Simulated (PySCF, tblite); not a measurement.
**C₅H₁₁BrGeSi: geometry, infrared bands and NMR shifts**

Wanted: the infrared bands and NMR shifts of C₅H₁₁BrGeSi (`C=C(C)/C(Br)=[C](\[SiH3])[GeH3]`), by calculation.

The runs use tblite 0.8.0 and PySCF 2.14.0, with density-fitted response routines of our own; the level of theory stands in each step. All values are computed, except where a source is named. Atoms count from 0, in the outputs and in this text.

**1. Starting geometry**

19 atoms, charge 0, multiplicity 1; geometry from: force field or distance geometry start.

Bonds of the start (Å): C0–C1 1.35, C1–C2 1.46, C1–C3 1.43, C3–Br4 1.95, C3–C5 1.29, C5–Si6 1.83, C5–Ge7 1.95, C0–H8 1.09, C0–H9 1.08, C2–H10 1.15, C2–H11 1.09, C2–H12 1.09, Si6–H13 1.45, Si6–H14 1.48, Si6–H15 1.49, Ge7–H16 1.54, Ge7–H17 1.55, Ge7–H18 1.55.

**2. Optimising the geometry with GFN2-xTB**

The job: settings as JSON, then the geometry in Å.

```
{"job": {"kind": "relax", "xc": "GFN2-xTB", "basis": "xTB"}, "charge": 0, "multiplicity": 1}
C     -2.191200    -1.582400     0.339900
C     -1.388000    -0.513000     0.175100
C     -2.067000     0.778900     0.205800
C      0.001900    -0.825200     0.022100
Br     0.481500    -2.715000     0.078500
C      0.997100    -0.016200    -0.138400
Si     0.825300     1.807700    -0.214000
Ge     2.809500    -0.706700    -0.316200
H     -1.774300    -2.590100     0.342600
H     -3.251400    -1.405400     0.464600
H     -3.173100     0.636000     0.483400
H     -1.622800     1.425800     0.963500
H     -2.067000     1.226000    -0.786700
H     -0.081600     2.254500    -1.246800
H      0.520300     2.314100     1.143800
H      2.153700     2.379800    -0.567400
H      3.503500     0.140000    -1.394300
H      3.504500    -0.373100     1.033100
H      2.809300    -2.226400    -0.596100
```

Command:

```console
OMP_NUM_THREADS=1 python probes_run.py task.json out
```

One launch serves the whole session: the jobs run in the order shown.

Log:

```text
step      E/eV     max force
  0    -651.82469    3.093
  1    -652.05452    2.195
  2    -652.18488    1.110
  3    -652.26418    0.845
  4    -652.36636    0.743
  5    -652.40586    0.698
  6    -652.46012    0.466
  7    -652.49249    0.400
  8    -652.51760    0.370
  9    -652.53479    0.334
 10    -652.54698    0.324
 11    -652.55935    0.276
 12    -652.57057    0.279
 13    -652.57876    0.284
 14    -652.58396    0.161
 15    -652.58756    0.145
 16    -652.59099    0.173
 17    -652.59470    0.174
 18    -652.59806    0.115
 19    -652.60088    0.141
 20    -652.60367    0.142
 21    -652.60669    0.188
 22    -652.60945    0.158
 23    -652.61130    0.085
 24    -652.61234    0.061
 25    -652.61305    0.067
 26    -652.61361    0.060
 27    -652.61405    0.051
 28    -652.61445    0.049
 29    -652.61489    0.058
 30    -652.61537    0.070
 31    -652.61582    0.058
 32    -652.61622    0.066
 33    -652.61670    0.062
 34    -652.61743    0.079
 35    -652.61855    0.100
 36    -652.62008    0.095
 37    -652.62201    0.139
 38    -652.62453    0.175
 39    -652.62834    0.185
 40    -652.63388    0.184
 41    -652.64043    0.222
 42    -652.64855    0.225
 43    -652.65592    0.194
 44    -652.66045    0.228
 45    -652.66459    0.260
 46    -652.67148    0.163
 47    -652.67787    0.131
 48    -652.68076    0.130
 49    -652.68436    0.145
 50    -652.68767    0.155
 51    -652.69107    0.115
 52    -652.69329    0.103
 53    -652.69440    0.073
 54    -652.69511    0.074
 55    -652.69590    0.069
 56    -652.69759    0.109
 57    -652.69947    0.135
 58    -652.70145    0.110
 59    -652.70283    0.073
 60    -652.70387    0.064
 61    -652.70476    0.078
 62    -652.70565    0.085
 63    -652.70659    0.075
 64    -652.70759    0.064
 65    -652.70863    0.066
 66    -652.70962    0.073
 67    -652.71051    0.071
 68    -652.71136    0.075
 69    -652.71229    0.090
 70    -652.71324    0.098
 71    -652.71406    0.069
 72    -652.71470    0.054
 73    -652.71532    0.053
 74    -652.71603    0.114
 75    -652.71692    0.109
 76    -652.71805    0.095
 77    -652.71938    0.079
 78    -652.72000    0.069
 79    -652.72082    0.090
 80    -652.72171    0.090
 81    -652.72283    0.080
 82    -652.72378    0.078
 83    -652.72454    0.067
 84    -652.72525    0.066
 85    -652.72607    0.075
 86    -652.72692    0.080
 87    -652.72758    0.058
 88    -652.72800    0.044
 89    -652.72835    0.041
 90    -652.72874    0.045
 91    -652.72914    0.046
 92    -652.72942    0.043
 93    -652.72959    0.031
 94    -652.72973    0.030
 95    -652.72991    0.032
 96    -652.73018    0.051
 97    -652.73050    0.064
 98    -652.73082    0.067
 99    -652.73111    0.043
100    -652.73137    0.035
101    -652.73161    0.042
102    -652.73188    0.050
103    -652.73218    0.052
104    -652.73257    0.046
105    -652.73305    0.054
106    -652.73351    0.053
107    -652.73383    0.042
108    -652.73410    0.038
109    -652.73444    0.053
110    -652.73493    0.081
111    -652.73552    0.082
112    -652.73607    0.051
113    -652.73656    0.046
114    -652.73722    0.082
115    -652.73836    0.140
116    -652.73999    0.167
117    -652.74167    0.118
118    -652.74303    0.078
119    -652.74419    0.101
120    -652.74588    0.166
121    -652.75056    0.261
122    -652.75756    0.260
123    -652.76422    0.213
124    -652.76414    0.341
125    -652.76097    0.632
126    -652.77373    0.255
127    -652.77903    0.194
128    -652.78225    0.163
129    -652.79021    0.132
130    -652.79499    0.149
131    -652.79797    0.115
132    -652.80121    0.140
133    -652.80510    0.136
134    -652.80825    0.110
135    -652.80993    0.090
136    -652.81153    0.080
137    -652.81234    0.074
138    -652.81312    0.091
139    -652.81405    0.086
140    -652.81535    0.096
141    -652.81706    0.101
142    -652.81888    0.120
143    -652.82017    0.122
144    -652.82132    0.085
145    -652.82201    0.042
146    -652.82256    0.045
147    -652.82304    0.065
148    -652.82382    0.084
149    -652.82449    0.068
150    -652.82503    0.039
151    -652.82542    0.042
152    -652.82592    0.056
153    -652.82649    0.056
154    -652.82698    0.038
155    -652.82729    0.039
156    -652.82752    0.032
157    -652.82776    0.038
158    -652.82801    0.032
159    -652.82824    0.045
160    -652.82839    0.029
161    -652.82850    0.024
162    -652.82861    0.025
163    -652.82872    0.023
164    -652.82882    0.022
165    -652.82899    0.032
166    -652.82917    0.039
167    -652.82940    0.042
168    -652.82968    0.043
169    -652.83003    0.050
170    -652.83039    0.047
171    -652.83069    0.036
172    -652.83093    0.033
173    -652.83116    0.036
174    -652.83140    0.038
175    -652.83164    0.043
176    -652.83183    0.026
177    -652.83198    0.032
178    -652.83212    0.034
179    -652.83230    0.044
180    -652.83260    0.072
181    -652.83304    0.081
182    -652.83357    0.077
183    -652.83410    0.042
184    -652.83460    0.051
185    -652.83506    0.066
186    -652.83553    0.084
187    -652.83589    0.053
188    -652.83640    0.059
189    -652.83681    0.052
190    -652.83718    0.054
191    -652.83757    0.045
192    -652.83782    0.048
193    -652.83810    0.035
194    -652.83872    0.049
195    -652.83924    0.055
196    -652.84003    0.077
197    -652.84073    0.072
198    -652.84148    0.069
199    -652.84203    0.076
200    -652.84255    0.080
201    -652.84316    0.062
202    -652.84456    0.076
203    -652.84568    0.070
204    -652.84725    0.160
205    -652.84863    0.146
206    -652.85005    0.101
207    -652.85115    0.090
208    -652.85219    0.063
209    -652.85375    0.106
210    -652.85488    0.125
211    -652.85635    0.080
212    -652.85756    0.065
213    -652.85887    0.065
214    -652.85965    0.053
215    -652.86058    0.062
216    -652.86114    0.088
217    -652.86142    0.122
218    -652.86209    0.129
219    -652.86246    0.041
220    -652.86290    0.044
221    -652.86347    0.051
222    -652.86376    0.051
223    -652.86424    0.039
224    -652.86470    0.040
225    -652.86515    0.052
226    -652.86548    0.055
227    -652.86595    0.089
228    -652.86664    0.156
229    -652.86752    0.079
230    -652.86861    0.148
231    -652.87016    0.184
232    -652.87168    0.075
233    -652.87288    0.151
234    -652.86739    0.277
235    -652.87624    0.190
236    -652.87663    0.142
237    -652.87870    0.087
238    -652.88061    0.221
239    -652.88246    0.187
240    -652.88255    0.285
241    -652.87305    0.411
242    -652.88631    0.142
243    -652.88758    0.117
244    -652.88899    0.073
245    -652.88995    0.137
246    -652.89133    0.111
247    -652.89329    0.078
248    -652.89601    0.080
249    -652.89752    0.127
250    -652.89802    0.206
251    -652.89992    0.103
252    -652.90077    0.138
253    -652.90197    0.118
254    -652.90348    0.078
255    -652.90464    0.089
256    -652.90569    0.086
257    -652.90649    0.052
258    -652.90712    0.046
259    -652.90749    0.053
260    -652.90780    0.050
261    -652.90827    0.059
262    -652.90880    0.067
263    -652.90938    0.044
264    -652.90972    0.036
265    -652.91012    0.036
266    -652.91037    0.035
267    -652.91062    0.034
268    -652.91089    0.039
269    -652.91116    0.037
270    -652.91140    0.037
271    -652.91160    0.035
272    -652.91179    0.043
273    -652.91198    0.040
274    -652.91220    0.048
275    -652.91232    0.038
276    -652.91244    0.023
277    -652.91253    0.018
278    -652.91261    0.023
279    -652.91269    0.023
280    -652.91277    0.026
281    -652.91289    0.037
282    -652.91306    0.037
283    -652.91324    0.044
284    -652.91339    0.032
285    -652.91348    0.018
286    -652.91354    0.016
287    -652.91362    0.025
288    -652.91369    0.024
289    -652.91377    0.015
290    -652.91384    0.017
291    -652.91391    0.023
292    -652.91400    0.030
293    -652.91411    0.023
294    -652.91420    0.020
295    -652.91427    0.017
296    -652.91433    0.019
297    -652.91438    0.017
298    -652.91441    0.013
299    -652.91443    0.009
```

Along the way: (not every step is listed)

| step | energy from step 0 (eV) | largest force (eV/Å) |
| --- | --- | --- |
| 0 | 0.0000 | 3.0928 |
| 1 | -0.2298 | 2.1949 |
| 2 | -0.3602 | 1.1096 |
| 3 | -0.4395 | 0.8453 |
| 4 | -0.5417 | 0.7427 |
| 5 | -0.5812 | 0.6981 |
| 6 | -0.6354 | 0.4662 |
| 7 | -0.6678 | 0.4000 |
| 8 | -0.6929 | 0.3701 |
| 36 | -0.7954 | 0.0952 |
| 64 | -0.8829 | 0.0637 |
| 92 | -0.9047 | 0.0430 |
| 120 | -0.9212 | 0.1664 |
| 148 | -0.9991 | 0.0845 |
| 176 | -1.0071 | 0.0260 |
| 204 | -1.0226 | 0.1598 |
| 232 | -1.0470 | 0.0750 |
| 260 | -1.0831 | 0.0505 |
| 288 | -1.0890 | 0.0244 |
| 294 | -1.0895 | 0.0198 |
| 295 | -1.0896 | 0.0173 |
| 296 | -1.0896 | 0.0195 |
| 297 | -1.0897 | 0.0175 |
| 298 | -1.0897 | 0.0132 |
| 299 | -1.0897 | 0.0094 |

Distances of close pairs at the start and the end, largest changes first:

| bond | before (Å) | after (Å) | change (Å) |
| --- | --- | --- | --- |
| C2–H10 | 1.149 | 1.086 | -0.063 |
| Ge7–H17 | 1.554 | 1.496 | -0.058 |
| C5–Si6 | 1.834 | 1.889 | +0.055 |
| Ge7–H18 | 1.545 | 1.495 | -0.050 |
| Ge7–H16 | 1.537 | 1.498 | -0.039 |
| C1–C2 | 1.460 | 1.498 | +0.038 |
| C3–C5 | 1.293 | 1.326 | +0.033 |
| C1–C3 | 1.433 | 1.464 | +0.031 |

The end geometry stands in the next job.

**3. Vibrational analysis with GFN2-xTB**

The job: settings as JSON, then the geometry in Å.

```
{"job": {"kind": "ir", "xc": "GFN2-xTB", "basis": "xTB"}, "charge": 0, "multiplicity": 1}
C     -1.979109    -0.520411    -0.875972
C     -1.407805    -0.389228     0.316124
C     -2.180777    -0.087820     1.563149
C      0.040069    -0.550643     0.460667
Br     0.544742    -1.846680     1.821430
C      1.007592     0.058610    -0.210884
Si     0.677359     1.409420    -1.488853
Ge     2.868029    -0.431267     0.166700
H     -1.411215    -0.775548    -1.754022
H     -3.040440    -0.394576    -1.005901
H     -3.220703     0.119125     1.326648
H     -2.137983    -0.933556     2.248865
H     -1.751235     0.775203     2.071405
H     -0.605010     2.059638    -1.223679
H      1.770263     2.378301    -1.366163
H      0.700314     0.797915    -2.820513
H      3.773157     0.352197    -0.733731
H      3.236757    -0.125997     1.583542
H      3.106191    -1.885433    -0.086275
```

Log:

```text
mode    cm-1     km/mol
  1      42.8      0.48
  2      60.1      0.08
  3     108.0      0.35
  4     113.5      0.92
  5     127.5      0.24
  6     154.6      0.18
  7     168.7      1.88
  8     182.6      0.51
  9     206.1      0.33
 10     242.9      1.53
 11     282.4      0.99
 12     295.5      5.09
 13     424.8      2.69
 14     452.2      2.75
 15     503.5     10.09
 16     516.9     21.24
 17     541.6     78.40
 18     549.1     42.94
 19     589.9    138.74
 20     644.6      5.42
 21     731.6     17.97
 22     762.0    225.53
 23     770.0    372.18
 24     789.8    271.76
 25     800.9    234.17
 26     838.6    145.43
 27     855.8    108.70
 28     866.3     81.55
 29     892.0     30.45
 30     936.4     63.49
 31     981.5    103.57
 32    1022.1     28.04
 33    1041.6      1.05
 34    1258.0     38.06
 35    1392.1     16.04
 36    1407.8      2.37
 37    1470.8      9.89
 38    1475.9      7.12
 39    1623.3    185.62
 40    1684.4     10.89
 41    1973.7    121.89
 42    2057.9    449.62
 43    2064.9    333.90
 44    2239.2    257.01
 45    2240.6    269.21
 46    2273.1    280.25
 47    3006.0     12.84
 48    3018.5     19.69
 49    3051.8     20.84
 50    3106.2      8.84
 51    3133.6     32.73
```

Which atoms move in the most intense modes:

| cm⁻¹ | km/mol | atoms |
| --- | --- | --- |
| 770 | 372.2 | H17 19 %, H18 18 %, H16 18 %, H14 17 % |
| 790 | 271.8 | H14 46 %, H15 26 %, H13 11 % |
| 801 | 234.2 | H13 35 %, H14 26 % |
| 2058 | 449.6 | H16 60 %, H17 27 %, H18 11 % |
| 2065 | 333.9 | H18 58 %, H17 39 % |
| 2239 | 257.0 | H15 96 % |
| 2241 | 269.2 | H14 96 % |
| 2273 | 280.2 | H13 96 % |

**4. Nuclear shieldings: PBE0/pcSseg-1**

Settings changed since step 3:

```diff
@@ -1,2 +1,2 @@
-{"job": {"kind": "ir", "xc": "GFN2-xTB", "basis": "xTB"}, "charge": 0, "multiplicity": 1}
+{"job": {"kind": "nmr", "xc": "PBE0", "basis": "pcSseg-1"}, "charge": 0, "multiplicity": 1}
 C     -1.979109    -0.520411    -0.875972
```

With the program's defaults for keys left out, this is: GIAO PBE0/pcSseg-1 NMR shielding, non-relativistic, gas phase.

Log:

```text
coarse grid: 74256 points
cycle   1  E = -5136.2074046583  dE = -1.098e+00  |g| = 1.140e+00  |ddm| = 4.306e+00
cycle   2  E = -5136.1719743433  dE =  3.543e-02  |g| = 1.016e+00  |ddm| = 1.038e+00
cycle   3  E = -5136.2756249246  dE = -1.037e-01  |g| = 2.646e-01  |ddm| = 8.095e-01
cycle   4  E = -5136.2878789381  dE = -1.225e-02  |g| = 1.283e-01  |ddm| = 3.376e-01
cycle   5  E = -5136.2916973621  dE = -3.818e-03  |g| = 1.616e-02  |ddm| = 1.299e-01
cycle   6  E = -5136.2917399866  dE = -4.262e-05  |g| = 6.624e-03  |ddm| = 2.531e-02
cycle   7  E = -5136.2917519669  dE = -1.198e-05  |g| = 1.705e-03  |ddm| = 1.027e-02
cycle   8  E = -5136.2917525462  dE = -5.793e-07  |g| = 4.859e-04  |ddm| = 2.363e-03
final grid: 153176 points
cycle   9  E = -5136.2916716058  dE =  1.066e-09  |g| = 7.254e-04  |ddm| = 3.269e-03
cycle  10  E = -5136.2916713575  dE =  2.483e-07  |g| = 1.208e-03  |ddm| = 1.862e-03
cycle  11  E = -5136.2916717429  dE = -3.854e-07  |g| = 1.328e-04  |ddm| = 1.199e-03
cycle  12  E = -5136.2916717473  dE = -4.388e-09  |g| = 2.516e-05  |ddm| = 1.625e-04
cycle  13  E = -5136.2916717475  dE = -1.592e-10  |g| = 6.150e-06  |ddm| = 3.169e-05
converged SCF energy = -5136.2916717475

GIAO shielding tensors (ppm)
atom      isotropic    diamagn.    paramagn.     s11        s22        s33       span
  0 C       60.844     254.719    -193.875    -39.383     71.609    150.305    189.687
  1 C       31.834     261.449    -229.615    -81.522     35.459    141.564    223.086
  2 C      161.009     244.999     -83.990    146.465    151.818    184.744     38.280
  3 C       14.599     254.968    -240.369   -101.452     63.036     82.214    183.666
  4 Br    1776.333    3125.015   -1348.682   1206.999   1457.907   2664.094   1457.095
  5 C       49.281     264.368    -215.087    -26.448     19.457    154.834    181.282
  6 Si     422.021     881.941    -459.921    380.292    424.939    460.830     80.538
  7 Ge    1571.526    2753.728   -1182.202   1508.989   1531.302   1674.287    165.298
  8 H       26.414      33.204      -6.791     22.425     25.741     31.075      8.650
  9 H       26.276      30.975      -4.700     23.751     25.264     29.812      6.061
 10 H       29.843      28.843       1.000     25.604     28.103     35.822     10.218
 11 H       28.934      28.619       0.315     23.104     30.901     32.797      9.693
 12 H       29.885      29.400       0.485     26.309     28.778     34.568      8.260
 13 H       27.282      30.585      -3.303     23.139     27.831     30.877      7.739
 14 H       27.426      30.028      -2.603     23.089     26.875     32.313      9.223
 15 H       27.316      30.050      -2.734     24.270     24.942     32.736      8.467
 16 H       27.807      28.751      -0.944     20.425     23.220     39.777     19.352
 17 H       27.441      28.881      -1.440     20.046     24.229     38.048     18.002
 18 H       27.438      28.938      -1.499     20.129     24.154     38.032     17.903
```

Wall time 68 s (1 thread of Arm Neoverse V2, shared host); peak memory 1.1 GiB.

The references, computed at this level on geometries of the same kind, shield at (ppm): ¹H TMS 31.72, ¹³C TMS 186.9, ²⁹Si TMS 349.2, ⁷³Ge GeMe4 1331, ⁷⁹Br HBr 2622. Their shielding less the atom's gives the shift. The references are single molecules in the gas phase. Atoms listed in one row are averaged.

| atoms | environment | σ (ppm) | δ (ppm) |
| --- | --- | --- | --- |
| C3 | fully substituted alkene carbon | 14.6 | 172.3 |
| C1 | fully substituted alkene carbon | 31.8 | 155.1 |
| C5 | fully substituted alkene carbon | 49.3 | 137.6 |
| C0 | terminal =CH2 carbon | 60.8 | 126.1 |
| C2 | allylic methyl carbon | 161.0 | 25.9 |
| H9 | hydrogen on a terminal =CH2 carbon | 26.28 | 5.44 |
| H8 | hydrogen on a terminal =CH2 carbon | 26.41 | 5.30 |
| H13, H14, H15 | hydrogen on a silicon bonded to C | 27.34 | 4.38 |
| H16, H17, H18 | hydrogen on a germanium bonded to C | 27.56 | 4.15 |
| H10, H11, H12 | hydrogen on an allylic methyl carbon | 29.55 | 2.16 |
| Br4 | bromine bonded to C | 1776 | 846 |
| Si6 | silicon bonded to C, 3 H | 422.0 | -72.9 |
| Ge7 | germanium bonded to C, 3 H | 1572 | -241 |

Charges from the same density, by scheme (e):

| atoms | Mulliken | IAO | Hirshfeld | ESP fit |
| --- | --- | --- | --- | --- |
| C0 | -0.03 | -0.30 | -0.08 | -0.56 |
| C1 | -0.36 | 0.02 | 0.01 | 0.42 |
| C2 | -0.13 | -0.43 | -0.12 | -0.58 |
| C3 | 0.00 | -0.01 | 0.02 | -0.28 |
| Br4 | -0.13 | -0.03 | 0.01 | -0.02 |
| C5 | -0.68 | -0.52 | -0.19 | -0.08 |
| Si6 | 0.54 | 0.60 | 0.30 | 0.38 |
| Ge7 | 0.37 | 0.48 | 0.27 | 0.27 |

Mayer bond orders: C0–C1 1.94, C1–C2 1.05, C1–C3 1.02, C3–Br4 1.05, C3–C5 1.78, C5–Si6 0.85, C5–Ge7 0.82.

**5. Summary of results**

| quantity | value |
| --- | --- |
| strongest single infrared mode (GFN2-xTB) | 2058 cm⁻¹, 450 km/mol |
| zero-point energy (GFN2-xTB) | 80.0 kcal/mol |
| ¹³C shifts against TMS (PBE0/pcSseg-1) | 172.3, 155.1, 137.6, 126.1, 25.9 ppm |
| ¹H shifts against TMS (PBE0/pcSseg-1, means over atoms taken as alike) | 5.44, 5.30, 4.38, 4.15, 2.16 ppm |
| ⁷⁹Br shifts against HBr (PBE0/pcSseg-1) | 846 ppm |
| ²⁹Si shifts against TMS (PBE0/pcSseg-1) | -72.9 ppm |
| ⁷³Ge shifts against GeMe4 (PBE0/pcSseg-1) | -241 ppm |

**Reading.** Relaxing lowered the energy by 1.090 eV in 299 steps; the close pair that moved most is C2–H10, from 1.149 to 1.086 Å. All 51 modes are real, so the xTB geometry is a minimum. The strongest single mode, at 2058 cm⁻¹, moves mainly H16. GFN2-xTB is a fitted tight-binding method: band positions and strengths are rough. Its intensities can rank the bands wrongly. C3 stands next to heavy halogen, whose spin-orbit shielding this run leaves out, so the computed shift lies too far downfield, most of all for carbon beside Br or I. At PBE0/pcSseg-1: The largest span, 1457 ppm, is at Br4, where the paramagnetic term is -1349 ppm. Spin-orbit coupling is left out, which matters for shieldings and couplings at and beside the heavy atoms.
